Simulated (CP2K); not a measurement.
**AlSiH4O2F (SMILES [OH][Al]([F])[O][SiH3]): a first try and a second**

Wanted: energy and gradient of AlSiH4O2F, MNDO.

Program for the calculation: CP2K 2026.2.

1 further run of the same task is left out (set aside as unsound or not needed).

### Step 1. The system as given

AlSiH4O2F has 9 atoms, charge 0, and is taken as a singlet. SMILES: `[OH][Al]([F])[O][SiH3]`. The coordinates come from a PBE0-D4/def2-TZVP relaxation. This is one conformer, not always the lowest.

Bond lengths: O1–Al2 1.679 Å, Al2–F3 1.638 Å, Al2–O4 1.669 Å, O4–Si5 1.627 Å, O1–H6 0.955 Å, Si5–H7 1.486 Å, Si5–H8 1.486 Å, Si5–H9 1.486 Å. Some angles: O1–Al2–F3 117.2°, O1–Al2–O4 123.0°, F3–Al2–O4 119.8°, Al2–O4–Si5 167.2°, Al2–O1–H6 123.0°, O4–Si5–H7 110.3°, O4–Si5–H8 110.0°, O4–Si5–H9 109.4°, H7–Si5–H8 109.1°, H7–Si5–H9 108.9°.

### Step 2. First attempt

Input file qs.inp:

```
&GLOBAL
 PROJECT qs
 RUN_TYPE ENERGY_FORCE
 PRINT_LEVEL MEDIUM
&END GLOBAL

&FORCE_EVAL
 METHOD Quickstep
 &DFT
  # Quickstep
  &QS
   METHOD MNDO
   EPS_DEFAULT 1.0E-10
   &SE
    &COULOMB
     CUTOFF [angstrom] 50
     RC_RANGE [angstrom] 0
    &END COULOMB
    &EXCHANGE
     CUTOFF [angstrom] 50
     RC_RANGE [angstrom] 0
    &END EXCHANGE
   &END SE
  &END QS
  &POISSON
   PERIODIC NONE
   POISSON_SOLVER ANALYTIC
  &END POISSON
  # SCF settings
  &SCF
   SCF_GUESS ATOMIC
   EPS_SCF 1.0E-06
   MAX_SCF 37
   &OT
    MINIMIZER DIIS
    PRECONDITIONER FULL_SINGLE_INVERSE
   &END OT
   &OUTER_SCF
    EPS_SCF 1.0E-06
    MAX_SCF 2
   &END OUTER_SCF
  &END SCF
  # extra output
  &PRINT
   &MOMENTS
    PERIODIC F
    REFERENCE COM
    MAX_MOMENT 1
   &END MOMENTS
   &MO_CUBES
    NLUMO 3
    NHOMO -1
    WRITE_CUBE F
   &END MO_CUBES
   &HIRSHFELD OFF
   &END HIRSHFELD
  &END PRINT
 &END DFT
 &SUBSYS
  &CELL
   ABC 15 13.1 12.8
   PERIODIC NONE
  &END CELL
  &COORD
   O      2.156000     0.918300     1.557400
   Al     1.515000    -0.063600     0.355100
   F      2.548000    -1.072800    -0.418100
   O     -0.099300    -0.046600    -0.068400
   Si    -1.569900    -0.278200    -0.725000
   H      1.628800     1.537000     2.059500
   H      1.978800     1.537000     2.059500
   H     -2.100900    -1.608600    -0.328200
   H     -2.499100     0.776500    -0.241700
  &END COORD
  &TOPOLOGY
   &CENTER_COORDINATES
   &END CENTER_COORDINATES
  &END TOPOLOGY
 &END SUBSYS
 &PRINT
  &FORCES ON
  &END FORCES
 &END PRINT
&END FORCE_EVAL
```

Command:

```bash
$ OMP_NUM_THREADS=1 cp2k.psmp -i qs.inp -o qs.out
```

What it wrote:

```text
CP2K| version string:                                       CP2K version 2026.2
[...]
 GLOBAL| Method name                                                        CP2K
[...]
 GLOBAL| Run type                                                   ENERGY_FORCE
[...]
                             - Atoms:                                          9
[...]
                             - Spherical basis functions:                     24
[...]
 *** WARNING in particle_methods.F:720 :: The distance between the atoms 6 ***
 *** and 7 is only 0.350 angstrom and thus smaller than the threshold of   ***
 *** 0.500 angstrom                                                        ***
[...]
 Number of electrons:                                                         30
[...]
     1 OT DIIS     0.80E-01    0.0     0.34753750       -42.3689171461 -4.24E+01
[...]
     8 OT DIIS     0.80E-01    0.0     0.00000100       -47.9247492767 -3.06E-10
  *** SCF run converged in     8 steps ***
  Core-core repulsion energy [eV]:                           1929.90210474376045
  Core Hamiltonian energy [eV]:                             -2225.48189773558352
  Two-electron integral energy [eV]:                        -2017.03791161376739
  Electronic energy [eV]:                                   -3234.00085354246721
  Total energy [eV]:                                        -1304.09874879870677
  Atomic reference energy [eV]:                              1310.53865660299471
  Heat of formation [kcal/mol]:                               148.50781372004855
[...]
 SE_DIPOLE| Moment [Debye]         -4.11419140      -6.22948999      -5.89310557
 SE_DIPOLE| Derivative [a.u.]       0.00000000       0.00000000       0.00000000
 *** WARNING in qs_scf_post_se.F:140 :: Printing of MO cube files not ***
 *** implemented for Semi-Empirical method.                           ***
 ENERGY| Total FORCE_EVAL ( QS ) energy [hartree]            -47.924749276811056
 FORCES| Atomic forces [hartree/bohr]
 FORCES|   Atom     x               y               z               |f|
 FORCES|      1  1.42332838E-01 -2.62072858E-01 -2.06738064E-01   3.62879383E-01
 FORCES|      2 -6.01092640E-02 -8.67669547E-02 -6.06921072E-02   1.21758613E-01
 FORCES|      3 -1.21748562E-02  2.42151940E-02  9.22652451E-03   2.86309535E-02
 FORCES|      4  4.27072612E-02  9.65931653E-03 -7.17041846E-03   4.43692174E-02
 FORCES|      5 -2.16292432E-02 -6.40846794E-03  1.75749835E-02   2.85967247E-02
 FORCES|      6 -6.11594539E-01  5.80081190E-02  5.22445996E-02   6.16556826E-01
 FORCES|      7  4.96244808E-01  2.57240123E-01  2.05619420E-01   5.95575970E-01
 FORCES|      8  8.38928082E-03  2.66201829E-02 -5.15244626E-03   2.83824219E-02
 FORCES|      9  1.58337138E-02 -2.04946541E-02 -4.91249243E-03   2.63603855E-02
 FORCES| Sum     5.55111512E-16  2.22044605E-16 -4.12864187E-16
 FORCES| Total atomic force                                       7.26573764E-16
[...]
```

It took 2 s on 1 thread of Intel Xeon Platinum 8259CL at 2.50GHz (Skylake/Cascade Lake), shared host; peak memory 0.19 GiB.

### Step 3. Reading the log

It ran to the end. The result can't be trusted all the same.

What is wrong: two atoms lie on top of or far too near each other. As the program read them, the closest atoms are 0.35 Å apart, against 0.96 Å in the sound input.

### Step 4. The mended input

Input file qs.inp:

```
&GLOBAL
   PROJECT qs
   RUN_TYPE ENERGY_FORCE
   PRINT_LEVEL MEDIUM
&END GLOBAL

&FORCE_EVAL
   METHOD QUICKSTEP
   &DFT
      ! Quickstep
      &QS
         METHOD MNDO
         EPS_DEFAULT 1.0E-10
         &SE
            &COULOMB
               CUTOFF [angstrom] 50
               RC_RANGE [angstrom] 0
            &END COULOMB
            &EXCHANGE
               CUTOFF [angstrom] 50
               RC_RANGE [angstrom] 0
            &END EXCHANGE
         &END SE
      &END QS
      &POISSON
         PERIODIC NONE
         POISSON_SOLVER ANALYTIC
      &END POISSON
      ! self-consistent field
      &SCF
         SCF_GUESS ATOMIC
         EPS_SCF 1.0E-06
         MAX_SCF 40
         &OT
            MINIMIZER DIIS
            PRECONDITIONER FULL_SINGLE_INVERSE
         &END OT
         &OUTER_SCF
            EPS_SCF 1.0E-06
            MAX_SCF 10
         &END OUTER_SCF
      &END SCF
      ! extra output
      &PRINT
         &MOMENTS
            PERIODIC F
            REFERENCE COM
            MAX_MOMENT 1
         &END MOMENTS
         &MO_CUBES
            NLUMO 3
            NHOMO -1
            WRITE_CUBE F
         &END MO_CUBES
         &HIRSHFELD OFF
         &END HIRSHFELD
      &END PRINT
   &END DFT
   &SUBSYS
      &CELL
         ABC 15 13.1 14.3
         PERIODIC NONE
      &END CELL
      &COORD
         O      2.156000     0.918300     1.557400
         Al     1.515000    -0.063600     0.355100
         F      2.548000    -1.072800    -0.418100
         O     -0.099300    -0.046600    -0.068400
         Si    -1.569900    -0.278200    -0.725000
         H      1.628800     1.537000     2.059500
         H     -1.489900    -0.208300    -2.207600
         H     -2.100900    -1.608600    -0.328200
         H     -2.499100     0.776500    -0.241700
      &END COORD
      &TOPOLOGY
         &CENTER_COORDINATES
         &END CENTER_COORDINATES
      &END TOPOLOGY
   &END SUBSYS
   ! extra output
   &PRINT
      &FORCES ON
      &END FORCES
   &END PRINT
&END FORCE_EVAL
```

Command:

```bash
$ OMP_NUM_THREADS=1 cp2k.psmp -i qs.inp > qs.out 2>&1
```

What it wrote:

```text
CP2K| version string:                                       CP2K version 2026.2
[...]
 GLOBAL| Method name                                                        CP2K
[...]
 GLOBAL| Run type                                                   ENERGY_FORCE
[...]
                             - Atoms:                                          9
[...]
                             - Spherical basis functions:                     24
[...]
 Number of electrons:                                                         30
[...]
     1 OT DIIS     0.80E-01    0.0     0.32784553       -43.2346423848 -4.32E+01
[...]
    11 OT DIIS     0.80E-01    0.0     0.00000065       -48.5981309331 -9.28E-11
  *** SCF run converged in    11 steps ***
  Core-core repulsion energy [eV]:                           1869.54251796291828
  Core Hamiltonian energy [eV]:                             -2220.50921702113465
  Two-electron integral energy [eV]:                        -1942.91139294458412
  Electronic energy [eV]:                                   -3191.96491349342659
  Total energy [eV]:                                        -1322.42239553050854
  Atomic reference energy [eV]:                              1310.53865660299471
  Heat of formation [kcal/mol]:                              -274.04555167231348
[...]
 SE_DIPOLE| Moment [Debye]          1.74178871      -1.24815846      -0.82223089
 SE_DIPOLE| Derivative [a.u.]       0.00000000       0.00000000       0.00000000
 *** WARNING in qs_scf_post_se.F:140 :: Printing of MO cube files not ***
 *** implemented for Semi-Empirical method.                           ***
 ENERGY| Total FORCE_EVAL ( QS ) energy [hartree]            -48.598130933077492
 FORCES| Atomic forces [hartree/bohr]
 FORCES|   Atom     x               y               z               |f|
 FORCES|      1 -1.97750710E-02  1.24273955E-02  7.55606597E-03   2.45476623E-02
 FORCES|      2 -1.19083950E-04 -1.21939688E-02 -1.27260909E-02   1.76255623E-02
 FORCES|      3 -1.99175684E-02  1.80214298E-02  1.34392573E-02   3.00348981E-02
 FORCES|      4  1.27740773E-02 -3.30945305E-03 -2.90057666E-04   1.31990023E-02
 FORCES|      5 -2.27199119E-02 -2.87616322E-03 -9.13439337E-03   2.46557063E-02
 FORCES|      6  1.49013463E-02 -1.75245083E-02 -1.42246143E-02   2.70462228E-02
 FORCES|      7 -4.23860735E-04 -1.27009854E-03  3.40088330E-02   3.40351807E-02
 FORCES|      8  1.32980656E-02  3.01037747E-02 -8.30603917E-03   3.39420990E-02
 FORCES|      9  2.19820068E-02 -2.33784080E-02 -1.03229608E-02   3.37093771E-02
 FORCES| Sum     7.49400542E-16  9.08995101E-16  7.21644966E-16
 FORCES| Total atomic force                                       1.38153709E-15
[...]
```

Wall time 2.4 s (1 thread of Intel Xeon Platinum 8259CL at 2.50GHz (Skylake/Cascade Lake), shared host); peak memory 0.19 GiB.

### Step 5. What came out

Level: MNDO.

| quantity | value |
| --- | --- |
| total energy | -48.59813 Eh |
| dipole moment | 2.30 D |
| heat of formation at this unrelaxed shape | -274.0 kcal/mol |
| largest force on an atom | 1.750 eV/Å |

**Reading.** The first attempt's energy was +18.324 eV off this one. The largest force is 1.75 eV/Å: the shape isn't a stationary point for this species at this level.
